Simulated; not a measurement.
# HfScBr2: from a guess to a relaxed structure, part 2 of 2

The task: take a trial cell of HfScBr2 to zero force and stress.

DFT PBE, scalar-relativistic, plane waves, PAW.

### 4 Spin check on a coarse mesh

File input.yaml:

```yaml
crystal:
  lattice:
    - [5.281170936, 0.0, 0.0]
    - [0.0, 5.281170936, 0.0]
    - [0.0, 0.0, 3.2486492948]
  atoms:
    - { symbol: Hf, position: [0.0, 0.0, 0.0] }
    - { symbol: Sc, position: [0.5, 0.5, 0.5], spin: 1.0 }
    - { symbol: Br, position: [0.5, 0.0, 0.0] }
    - { symbol: Br, position: [0.0, 0.5, 0.0] }
basis:
  ecutwfc: 420
kpoints:
  mp_grid: { grid: [4, 4, 6] }
hamiltonian:
  xc: pbe
scf:
  occupations: { method: gaussian, width: 0.1 }
  lower_state_search: "off"
output:
  forces: true
  stress: true
  eigenvalues: true
  populations: true
magnetization:
  spin_polarized: true
```

Command:

```console
$ dft run input.yaml --threads 1 --pin off --max-ram 2048MiB --backend cpu --events-out ev --progress --plain --runs-dir out
```

The program printed, cut to the lines that bear on the results:

```text
[...]
SCF converged after 19 iterations
Magnetization: -0.0000 μB (25.5000 up, 25.5000 down)
Absolute magnetization: 0.0000 μB (∫|ρ↑−ρ↓|, with the PAW one-centre terms)
Spin contamination: 0.0000 ħ² per cell (⟨S²⟩ above its minimum at these occupations)
Per-site moments (μB) at R_I (Å): [(-1.0374974368491004e-6, 1.08924150555), (-7.1061202976890146e-6, 1.2788246585883254), (6.855996346904465e-8, 1.08924150555), (6.85599633025015e-8, 1.08924150555)]
Free energy (F): -23424.367016 eV
[...]
E sigma→0 (E₀):  -23424.358275 eV
Entropy (-TS):   -0.017482 eV (-4.370 meV/atom)
Fermi energy:    12.972957 eV
[...]
--- Forces (eV/Å), atoms counted from 1 ---
  atom   1  Hf    -0.00000000     0.00000000     0.00000000
  atom   2  Sc     0.00000000     0.00000000     0.00000000
  atom   3  Br     0.00000000     0.00000000     0.00000000
  atom   4  Br     0.00000000    -0.00000000     0.00000000
[...]
--- Stress (GPa, compression-positive) ---
        0.029445       0.000000       0.000000
        0.000000       0.029445       0.000000
        0.000000       0.000000       0.305027
  P = ⅓ Tr σ = 0.1213 GPa (1.213 kbar)
--- Band table (eV; the first three rows and the last of 48) ---
[...]
--- Löwdin populations: 4 sites ---
  site symbol       q [e]    m [muB]
     0     Hf     26.1304    -0.0000
     1     Sc     10.6066    -0.0000
     2     Br      6.9526     0.0000
     3     Br      6.9526     0.0000
  spilling = 0.007015 (of n_electrons = 51.000000)
```

Wall time 15 s (1 thread of Arm Neoverse V2, shared host); peak memory 0.42 GiB.

Site by site:

```tsv
atom	Löwdin electrons
Hf1	26.13
Sc2	10.61
Br3	6.95
Br4	6.95
```

The Löwdin counts miss 0.36 of the 51 electrons, which the atomic orbitals do not span, so they are no charges.

The same cell is solved with trial moments on Sc. The largest site moment that stays is 0.00 μB and the cell's total 0.00 μB. The workflow keeps spin only above 0.25 μB on a site, so the next run goes without spin.

### 5 Full relaxation

The end of the coarse run is made exact in the group found at a tolerance of 0.06 Å and reduced to its primitive cell.

File input.yaml:

```yaml
crystal:
  lattice:
    - [5.281170936, 0.0, 0.0]
    - [0.0, 5.281170936, 0.0]
    - [0.0, 0.0, 3.2486492948]
  atoms:
    - { symbol: Hf, position: [0.0, 0.0, 0.0] }
    - { symbol: Sc, position: [0.5, 0.5, 0.5] }
    - { symbol: Br, position: [0.5, 0.0, 0.0] }
    - { symbol: Br, position: [0.0, 0.5, 0.0] }
basis:
  ecutwfc: 420
kpoints:
  mp_grid: { grid: [10, 10, 14] }
hamiltonian:
  xc: pbe
scf:
  occupations: { method: gaussian, width: 0.1 }
output:
  forces: true
  stress: true
  eigenvalues: true
relax:
  adjacent_minimum: "off"
  f_tol: 0.01
  max_steps: 80
  cell: { stress_tol: 0.05 }
```

Command:

```console
$ dft run input.yaml --threads 1 --pin off --max-ram 2048MiB --backend cpu --events-out ev --progress --plain --runs-dir out
```

The program printed:

```text
Warning: RAYON_NUM_THREADS=1 ignored (pool sized by the plan → 1); use --threads N
[... 10 set-up lines as earlier in the session ...]
Crystal: 4 atoms, lattice volume = 90.607 Å³
Basis set: ecut = 420 eV, 1795 PW (Γ), exchange–correlation on 72×72×48 points (8 copies of the dense FFT grid, shifted against one another)
Bands: 31, of which v1, the nominal top of the filled ones, is band 26 counted from 1 (25 counted from 0)
[... 1 set-up line as earlier in the session ...]
Space group: P4/mmm (ITA 123), of the structure as read, at distance tolerance 4.5e-5 Å
k-points: 168 of 1400
[... 10 set-up lines as earlier in the session ...]
SCF iter   1: F=—  HF=-23424.383700 eV  |F-HF|=—  |Δ(HF+E_count)|=         —  Δρ=1.44e-2  dr2=6.27e-1  ethr=1.77e-3  ⟨swp⟩=6.2  Hψ=19448  notcnv=0
preconditioner: auto → Kerker (q_TF=auto, 2.479 Å⁻¹)  [metal: Δε(μ)=0.008 eV  Ē_g=10.507 eV  σ=0.100 eV  W_gap=0.04  n_scr=22 (ndim 8)  ℏωp=23.1 eV  f_vac=0.000  D(μ)=4.03/eV (n_scr^D=38)]
SCF iter   2: F=—  HF=-23424.346595 eV  |F-HF|=—  |Δ(HF+E_count)|=   3.71e-2  Δρ=7.18e-3  dr2=1.69e-1  ethr=1.23e-3  ⟨swp⟩=2.0  Hψ=7157  notcnv=0  defer=77
SCF iter   3: F=—  HF=-23424.332407 eV  |F-HF|=—  |Δ(HF+E_count)|=   1.42e-2  Δρ=1.13e-3  dr2=1.59e-3  ethr=3.31e-4  ⟨swp⟩=2.0  Hψ=5888  notcnv=0  defer=85
SCF iter   4: F=—  HF=-23424.332153 eV  |F-HF|=—  |Δ(HF+E_count)|=   2.54e-4  Δρ=7.24e-4  dr2=4.90e-4  ethr=3.12e-6  ⟨swp⟩=2.7  Hψ=9743  notcnv=0  defer=85
SCF iter   5: F=—  HF=-23424.331975 eV  |F-HF|=—  |Δ(HF+E_count)|=   1.78e-4  Δρ=2.65e-4  dr2=8.50e-5  ethr=9.61e-7  ⟨swp⟩=2.1  Hψ=9115  notcnv=0  defer=85
SCF iter   6: F=—  HF=-23424.331833 eV  |F-HF|=—  |Δ(HF+E_count)|=   1.42e-4  Δρ=7.11e-5  dr2=8.25e-6  ethr=1.67e-7  ⟨swp⟩=2.1  Hψ=7621  notcnv=0  defer=92
SCF iter   7: F=—  HF=-23424.331831 eV  |F-HF|=—  |Δ(HF+E_count)|=   1.64e-6  Δρ=1.87e-5  dr2=5.31e-7  ethr=1.62e-8  ⟨swp⟩=2.0  Hψ=9458  notcnv=0  defer=92
SCF iter   8: F=-23424.331831 eV  HF=-23424.331831 eV  |F-HF|=1.46e-8  |Δ(HF+E_count)|=   3.19e-8  Δρ=4.93e-6  dr2=2.90e-8  ethr=1.96e-10  ⟨swp⟩=8.9  Hψ=24475  notcnv=0
SCF 1 converged in 8 iterations: F = -23424.331831 eV  dr2 = 2.90e-8
relax step   1: F+E_penalty+E_count = -23424.33183106 eV  Δ(F+E_penalty+E_count) = +0.000e0 eV  max|allowed force component| = 7.001e-30 eV/Å  Δτ_max = 0.0000 Å  P = +0.637 GPa  Ω = 90.607 Å³  (8 SCF iters, dr2 threshold 1.00e-7 eV, accepted)
Crystal: 4 atoms, lattice volume = 92.736 Å³
Basis set: ecut = 420 eV, 1835 PW (Γ), exchange–correlation on 72×72×48 points (8 copies of the dense FFT grid, shifted against one another)
[... 2 set-up lines as earlier in the session ...]
iter 1 solved again at ethr=2.71e-5 eV; its pass at ethr=3.10e-3 eV (dr2=1.38e-2 eV) is discarded
SCF iter   1: F=—  HF=-23424.332007 eV  |F-HF|=—  |Δ(HF+E_count)|=         —  Δρ=2.55e-3  dr2=1.38e-2  ethr=2.71e-5  ⟨swp⟩=1.9  Hψ=28925  notcnv=0
preconditioner: auto → Kerker (q_TF=auto, 2.470 Å⁻¹)  [metal: Δε(μ)=0.005 eV  Ē_g=10.681 eV  σ=0.100 eV  W_gap=0.03  n_scr=22 (ndim 8)  ℏωp=22.8 eV  f_vac=0.000  D(μ)=3.93/eV (n_scr^D=38)]
SCF iter   2: F=—  HF=-23424.329600 eV  |F-HF|=—  |Δ(HF+E_count)|=   2.41e-3  Δρ=1.58e-3  dr2=5.48e-3  ethr=2.70e-5  ⟨swp⟩=1.7  Hψ=5352  notcnv=0
SCF iter   3: F=—  HF=-23424.327973 eV  |F-HF|=—  |Δ(HF+E_count)|=   1.63e-3  Δρ=3.22e-4  dr2=1.40e-4  ethr=1.08e-5  ⟨swp⟩=2.0  Hψ=6669  notcnv=0
SCF iter   4: F=—  HF=-23424.327773 eV  |F-HF|=—  |Δ(HF+E_count)|=   2.01e-4  Δρ=2.45e-4  dr2=7.82e-5  ethr=2.75e-7  ⟨swp⟩=2.3  Hψ=9707  notcnv=0
SCF iter   5: F=—  HF=-23424.327754 eV  |F-HF|=—  |Δ(HF+E_count)|=   1.84e-5  Δρ=1.06e-4  dr2=1.57e-5  ethr=1.53e-7  ⟨swp⟩=2.0  Hψ=6425  notcnv=0
SCF iter   6: F=—  HF=-23424.327751 eV  |F-HF|=—  |Δ(HF+E_count)|=   2.98e-6  Δρ=2.79e-5  dr2=1.14e-6  ethr=3.08e-8  ⟨swp⟩=2.0  Hψ=8097  notcnv=0
SCF iter   7: F=-23424.327751 eV  HF=-23424.327751 eV  |F-HF|=2.84e-10  |Δ(HF+E_count)|=   2.72e-7  Δρ=5.98e-6  dr2=3.97e-8  ethr=7.84e-10  ⟨swp⟩=6.5  Hψ=24382  notcnv=0
the search or the solves at the SCF's close seem to have found levels that the self-consistency loop had missed (the run counts 1). By its estimate they hold under 1e-12 electrons; where the run keeps them, the occupations were computed again with them
SCF 2 converged in 7 iterations: F = -23424.327751 eV  dr2 = 3.97e-8
relax step   2: F+E_penalty+E_count = -23424.32775107 eV  Δ(F+E_penalty+E_count) = +4.080e-3 eV  max|allowed force component| = 1.085e-30 eV/Å  Δτ_max = 0.0000 Å  P = -0.639 GPa  Ω = 92.736 Å³  energy of the carried Pulay correction = -3.355e-4 eV  (7 SCF iters, dr2 threshold 4.00e-7 eV, rejected (line search))
Crystal: 4 atoms, lattice volume = 91.621 Å³
Basis set: ecut = 420 eV, 1819 PW (Γ), exchange–correlation on 72×72×48 points (8 copies of the dense FFT grid, shifted against one another)
iter 1 solved again at ethr=7.26e-6 eV; its pass at ethr=3.10e-3 eV (dr2=3.70e-3 eV) is discarded
SCF iter   1: F=—  HF=-23424.336640 eV  |F-HF|=—  |Δ(HF+E_count)|=         —  Δρ=1.42e-3  dr2=3.85e-3  ethr=7.26e-6  ⟨swp⟩=2.2  Hψ=29290  notcnv=0
preconditioner: auto → Kerker (q_TF=auto, 2.475 Å⁻¹)  [metal: Δε(μ)=0.005 eV  Ē_g=10.669 eV  σ=0.100 eV  W_gap=0.03  n_scr=22 (ndim 8)  ℏωp=23.0 eV  f_vac=0.000  D(μ)=3.87/eV (n_scr^D=38)]
SCF iter   2: F=—  HF=-23424.335948 eV  |F-HF|=—  |Δ(HF+E_count)|=   6.92e-4  Δρ=8.77e-4  dr2=1.58e-3  ethr=7.26e-6  ⟨swp⟩=1.7  Hψ=5353  notcnv=0
SCF iter   3: F=—  HF=-23424.335463 eV  |F-HF|=—  |Δ(HF+E_count)|=   4.85e-4  Δρ=1.70e-4  dr2=3.33e-5  ethr=3.10e-6  ⟨swp⟩=2.0  Hψ=6702  notcnv=0
SCF iter   4: F=—  HF=-23424.335319 eV  |F-HF|=—  |Δ(HF+E_count)|=   1.44e-4  Δρ=1.23e-4  dr2=1.64e-5  ethr=6.53e-8  ⟨swp⟩=2.2  Hψ=9658  notcnv=0
SCF iter   5: F=—  HF=-23424.335318 eV  |F-HF|=—  |Δ(HF+E_count)|=   4.21e-7  Δρ=5.04e-5  dr2=3.34e-6  ethr=3.22e-8  ⟨swp⟩=2.0  Hψ=6546  notcnv=0
SCF iter   6: F=—  HF=-23424.335313 eV  |F-HF|=—  |Δ(HF+E_count)|=   4.84e-6  Δρ=1.32e-5  dr2=2.58e-7  ethr=6.56e-9  ⟨swp⟩=2.2  Hψ=8717  notcnv=0
SCF iter   7: F=—  HF=-23424.335313 eV  |F-HF|=—  |Δ(HF+E_count)|=   7.28e-8  Δρ=2.86e-6  dr2=9.84e-9  ethr=5.05e-10  ⟨swp⟩=2.1  Hψ=9292  notcnv=0
SCF iter   8: F=—  HF=-23424.335313 eV  |F-HF|=—  |Δ(HF+E_count)|=   2.10e-9  Δρ=7.63e-7  dr2=6.34e-10  ethr=1.93e-11  ⟨swp⟩=2.0  Hψ=8426  notcnv=0
SCF iter   9: F=-23424.335313 eV  HF=-23424.335313 eV  |F-HF|=3.64e-12  |Δ(HF+E_count)|=  7.28e-12  Δρ=1.94e-7  dr2=3.58e-11  ethr=1.00e-12  ⟨swp⟩=4.3  Hψ=25105  notcnv=0
the search or the solves at the SCF's close seem to have found levels that the self-consistency loop had missed (the run counts 1). By its estimate they hold under 1e-12 electrons; where the run keeps them, the occupations were computed again with them
SCF 3 converged in 9 iterations: F = -23424.335313 eV  dr2 = 3.58e-11
relax step   3: F+E_penalty+E_count = -23424.33531334 eV  Δ(F+E_penalty+E_count) = -3.482e-3 eV  max|allowed force component| = 2.097e-28 eV/Å  Δτ_max = 0.0000 Å  P = -0.009 GPa  Ω = 91.621 Å³  energy of the carried Pulay correction = -1.604e-4 eV  (9 SCF iters, accepted)
Crystal: 4 atoms, lattice volume = 91.604 Å³
iter 1 solved again at ethr=1.37e-8 eV; its pass at ethr=3.10e-3 eV (dr2=6.98e-6 eV) is discarded
SCF iter   1: F=—  HF=-23424.335486 eV  |F-HF|=—  |Δ(HF+E_count)|=         —  Δρ=7.98e-5  dr2=8.72e-6  ethr=1.37e-8  ⟨swp⟩=3.2  Hψ=28362  notcnv=0
preconditioner: auto → Kerker (q_TF=auto, 2.475 Å⁻¹)  [metal: Δε(μ)=0.007 eV  Ē_g=10.673 eV  σ=0.100 eV  W_gap=0.04  n_scr=22 (ndim 8)  ℏωp=23.0 eV  f_vac=0.000  D(μ)=3.84/eV (n_scr^D=38)]
SCF iter   2: F=—  HF=-23424.335339 eV  |F-HF|=—  |Δ(HF+E_count)|=   1.47e-4  Δρ=4.67e-5  dr2=3.15e-6  ethr=1.37e-8  ⟨swp⟩=2.0  Hψ=8783  notcnv=0
SCF iter   3: F=—  HF=-23424.335338 eV  |F-HF|=—  |Δ(HF+E_count)|=   8.63e-7  Δρ=8.38e-6  dr2=8.87e-8  ethr=6.18e-9  ⟨swp⟩=2.1  Hψ=6253  notcnv=0
SCF iter   4: F=—  HF=-23424.335338 eV  |F-HF|=—  |Δ(HF+E_count)|=   5.52e-9  Δρ=4.73e-6  dr2=2.51e-8  ethr=1.74e-10  ⟨swp⟩=2.0  Hψ=9468  notcnv=0
iter 5 did not close the SCF: its close was put off for the readings that it lacked (scf_convergence_deferred on its scf_iter line)
SCF iter   5: F=-23424.335338 eV  HF=-23424.335338 eV  |F-HF|=4.07e-10  |Δ(HF+E_count)|=   1.53e-8  Δρ=1.76e-6  dr2=2.71e-9  ethr=4.91e-11  ⟨swp⟩=2.0  Hψ=9481  notcnv=0
SCF iter   6: F=-23424.335338 eV  HF=-23424.335338 eV  |F-HF|=5.09e-11  |Δ(HF+E_count)|=  3.20e-10  Δρ=5.03e-7  dr2=2.95e-10  ethr=5.31e-12  ⟨swp⟩=3.0  Hψ=18722  notcnv=0
SCF 4 converged in 6 iterations: F = -23424.335338 eV  dr2 = 2.95e-10
relax step   4: F+E_penalty+E_count = -23424.33533788 eV  Δ(F+E_penalty+E_count) = -2.454e-5 eV  max|allowed force component| = 3.313e-29 eV/Å  Δτ_max = 0.0000 Å  P = -0.002 GPa  Ω = 91.604 Å³  energy of the carried Pulay correction = -1.576e-4 eV  (6 SCF iters, dr2 threshold 2.12e-8 eV, accepted)
Initial wavefunctions: pseudopotential atomic-orbital guess (no wavefunctions were taken with the density)
iter 1 solved again at ethr=2.56e-7 eV; its pass at ethr=3.10e-3 eV (dr2=1.31e-4 eV) is discarded
SCF iter   1: F=—  HF=-23424.335640 eV  |F-HF|=—  |Δ(HF+E_count)|=         —  Δρ=1.56e-5  dr2=3.75e-8  ethr=2.56e-7  ⟨swp⟩=4.0  Hψ=36299  notcnv=0
eigensolver tolerance schedule: the retry pair's looser diagonalisation over-reported the residual by 3489.00 of it (diagonalisation noise at 0.41 of the residual, at the tolerance the schedule requests for it); recorded, not acted on — ethr = c·dr2/N_el stays at c = 1.0e-1
preconditioner: auto → Kerker (q_TF=auto, 2.475 Å⁻¹)  [metal: Δε(μ)=0.007 eV  Ē_g=10.673 eV  σ=0.100 eV  W_gap=0.04  n_scr=22 (ndim 8)  ℏωp=23.0 eV  f_vac=0.000  D(μ)=3.85/eV (n_scr^D=38)]
SCF iter   2: F=—  HF=-23424.335496 eV  |F-HF|=—  |Δ(HF+E_count)|=   1.45e-4  Δρ=8.14e-6  dr2=1.76e-8  ethr=7.35e-11  ⟨swp⟩=3.1  Hψ=13216  notcnv=0
SCF iter   3: F=—  HF=-23424.335496 eV  |F-HF|=—  |Δ(HF+E_count)|=   3.08e-8  Δρ=4.54e-6  dr2=4.19e-9  ethr=3.44e-11  ⟨swp⟩=2.0  Hψ=7574  notcnv=0
SCF iter   4: F=—  HF=-23424.335496 eV  |F-HF|=—  |Δ(HF+E_count)|=   1.39e-8  Δρ=3.96e-7  dr2=9.50e-11  ethr=8.22e-12  ⟨swp⟩=2.0  Hψ=9164  notcnv=0
iter 5 did not close the SCF: its close was put off for the readings that it lacked (scf_convergence_deferred on its scf_iter line)
SCF iter   5: F=-23424.335496 eV  HF=-23424.335496 eV  |F-HF|=7.28e-12  |Δ(HF+E_count)|=  7.28e-11  Δρ=1.78e-7  dr2=3.20e-11  ethr=1.00e-12  ⟨swp⟩=2.0  Hψ=8064  notcnv=0
SCF iter   6: F=-23424.335496 eV  HF=-23424.335496 eV  |F-HF|=7.28e-12  |Δ(HF+E_count)|=  1.46e-11  Δρ=3.50e-8  dr2=1.52e-12  ethr=1.00e-12  ⟨swp⟩=3.4  Hψ=18954  notcnv=0
SCF 5 converged in 6 iterations: F = -23424.335496 eV  dr2 = 1.52e-12
relax step   5: F+E_penalty+E_count = -23424.33549560 eV  Δ(F+E_penalty+E_count) = -1.577e-4 eV  max|allowed force component| = 1.311e-29 eV/Å  Δτ_max = 0.0000 Å  P = -0.002 GPa  Ω = 91.604 Å³  stress off target by 4.91e-3 GPa  SCF on the basis re-selected at this cell (its energy is not comparable with the rows above)  (6 SCF iters)
basis re-selected at this cell: Δ(F+E_penalty+E_count) = -1.577e-4 eV, ΔP = -0.001 GPa vs the last step (what re-selecting the basis moved, of the pressure what is left beyond the Pulay correction that the steps carried, after the strain that the cell walked since its last selection, with what the two solves' SCF thresholds leave and, on support functions, any second-order correction that the steps lacked; it is no measure of the basis error at this ecutwfc). This SCF's stress stands 4.91e-3 GPa from its target on what of the cell is left free (relax.cell.stress_tol is 5.00e-2 GPa) and its largest allowed force component is 1.31e-29 eV/Å (relax.f_tol is 1.00e-2 eV/Å): within both
SCF converged after 6 iterations
Free energy (F): -23424.335496 eV
Harris-Foulkes:  -23424.335496 eV  (|F-HF|=7.28e-12)
Internal energy: -23424.316270 eV  (E = F + TS)
E sigma→0 (E₀):  -23424.325883 eV
Entropy (-TS):   -0.019226 eV (-4.806 meV/atom)
Fermi energy:    12.696536 eV
--- Per-component energies (eV) ---
  E_band       = -284.965038
  E_kinetic    = 953.839683
  E_local      = -8162.002246  (includes V_loc(G=0)·N_el)
  E_nonlocal   = -1018.863992
  E_hartree    = 3629.646869
  E_xc         = -932.908302
  E_vxc        = -602.436544  (∫ρ·V_xc dr)
  E_paw        = -12376.203933  (= ΣΔE_a)
  E_vpaw       = 1285.204330  (= ΣTr[D̂ρ^β])
  E_aug_tail   = 0.000010  (compensation charges beyond the density's cutoff)
  E_ewald      = -5517.824359
  E_smearing   = -0.019226  (= −TS)
  E_closure    = -0.000000  (closes the sum)
  Σ components = -23424.335496   (vs F -23424.335496, Δ=0.00e0)
--- Forces (eV/Å), atoms counted from 1 ---
  atom   1  Hf     0.00000000     0.00000000     0.00000000
  atom   2  Sc     0.00000000     0.00000000     0.00000000
  atom   3  Br    -0.00000000     0.00000000     0.00000000
  atom   4  Br     0.00000000    -0.00000000     0.00000000
  max |Σ_I F_I| component: 2.33e-29 eV/Å
--- Stress (GPa, compression-positive) ---
       -0.000989       0.000000       0.000000
        0.000000      -0.000989       0.000000
        0.000000       0.000000      -0.004909
  P = ⅓ Tr σ = -0.0023 GPa (-0.023 kbar)
--- Band table (eV; the first three rows and the last of 168) ---
  k-point 0: bands = ["-50.4434", "-37.9043", "-19.3186", "-19.3186", "-18.6643", "-16.6223", "-16.6223", "-16.3277", "-5.9480", "-5.4643", "-0.4884", "-0.4884", "-0.4193", "-0.3946", "-0.3802", "-0.3802", "-0.3378", "5.3366", "5.3366", "7.0704", "7.0704", "8.7240", "9.1333", "9.8073", "10.6305", "10.7848", "12.9619", "13.4984", "13.6520", "13.9153", "13.9153"]
  k-point 1: bands = ["-50.4428", "-37.9034", "-19.3172", "-19.3172", "-18.6786", "-16.6211", "-16.6211", "-16.3382", "-5.9191", "-5.4389", "-0.4884", "-0.4884", "-0.4197", "-0.3949", "-0.3793", "-0.3793", "-0.3396", "5.3602", "5.3602", "7.0884", "7.0884", "8.2994", "8.8639", "10.1378", "10.6773", "10.8931", "13.0517", "13.5318", "13.7954", "13.8029", "13.8029"]
  k-point 2: bands = ["-50.4411", "-37.9008", "-19.3131", "-19.3131", "-18.7185", "-16.6178", "-16.6178", "-16.3674", "-5.8366", "-5.3663", "-0.4881", "-0.4881", "-0.4207", "-0.3957", "-0.3768", "-0.3768", "-0.3445", "5.4279", "5.4279", "7.1400", "7.1400", "7.4976", "8.2103", "10.7684", "10.8152", "11.2125", "13.2398", "13.3937", "13.3937", "13.6293", "14.1200"]
  k-point 167: bands = ["-50.4316", "-37.8854", "-19.2990", "-19.2990", "-18.9453", "-16.5997", "-16.5997", "-16.5336", "-4.8860", "-4.8860", "-0.4661", "-0.4661", "-0.4240", "-0.4008", "-0.3689", "-0.3516", "-0.3516", "4.6447", "5.0954", "5.0954", "5.4081", "5.9312", "7.9827", "11.6222", "12.1647", "12.5399", "12.5399", "13.0960", "13.2829", "13.2829", "14.5774"]
--- Relaxed structure (4 steps of the walk, 3 accepted, 1 SCFs on fresh bases) ---
  F+E_penalty+E_count = -23424.33549560 eV   max|allowed force component| = 1.311e-29 eV/Å   (the final SCF, on the basis selected at the relaxed cell)
  cell:  # Å, volume = 91.6039 Å³
    - [5.286091277010211, 8.492082765226172e-35, 0.0]
    - [8.492082765226172e-35, 5.286091277010211, 0.0]
    - [0.0, 0.0, 3.278271079757837]
  atoms:
    - { symbol: Hf, position: [2.4734440774239447e-37, 6.955692006254063e-39, 0.0] }
    - { symbol: Sc, position: [0.5, 0.5, 0.5] }
    - { symbol: Br, position: [0.5, -2.0867076018761612e-38, 0.0] }
    - { symbol: Br, position: [-8.319007639479767e-38, 0.5, 0.0] }
```

Run time: 2 min. Hardware: 1 thread of Arm Neoverse V2, shared host; peak memory 0.63 GiB.

Relaxation path:

| step | E - E(step 1) (eV/cell) | largest force component (eV/Å) | pressure (GPa) | volume (Å³) |
| --- | --- | --- | --- | --- |
| 1 | 0.0000 | 0.0000 | 0.64 | 90.61 |
| 2 | 0.0041 | 0.0000 | -0.64 | 92.74 |
| 3 | -0.0035 | 0.0000 | -0.01 | 91.62 |
| 4 | -0.0035 | 0.0000 | 0.00 | 91.60 |
| 5 | -0.0037 | 0.0000 | 0.00 | 91.60 |

Step 1 is the start. Step 5 repeats the geometry before it on a plane-wave basis chosen anew for that cell, so its energy need not be comparable with the rows above. Step 2 was tried and not accepted.

|  | before | after | change |
| --- | --- | --- | --- |
| a (Å) | 5.281 | 5.286 | +0.1 % |
| b (Å) | 5.281 | 5.286 | +0.1 % |
| c (Å) | 3.249 | 3.278 | +0.9 % |
| volume (Å³/atom) | 22.65 | 22.90 | +1.1 % |
| shortest distance (Å) | 2.641 | 2.643 | +0.1 % |
| space group (0.01 Å) | P4/mmm | P4/mmm | same |

The run keeps the 16 symmetry operations of the start, so it could not have lowered the symmetry.

### 6 Summary of results

The summary covers parts 1 to 2. Changes of volume or cell count from the first structure of part 1.

```
                              quantity                                                                      value
symmetry at the end (tolerance 0.05 Å)                                               space group P4/mmm (No. 123)
                     conventional cell  a = 5.286 Å, b = 5.286 Å, c = 3.278 Å, α = 90.00°, β = 90.00°, γ = 90.00°
                                volume                                                              22.90 Å³/atom
              energy over the elements                                                              -0.20 eV/atom
                       gap on the mesh                                                               none (metal)
```

**Reading.** The space group P4/mmm (No. 123) is kept, and the volume per atom grows by 4.8 % from the first guess. A negative formation energy is needed for stability but isn't enough; other structures and compounds were not set against it here. No finished test with a distortion of lower symmetry is shown, so the end may be a saddle point. Spin-orbit coupling is left out for Hf. A spin-polarised run here lost its starting moments, which speaks against magnetism, though one start doesn't rule it out. Other magnetic orders were not searched.
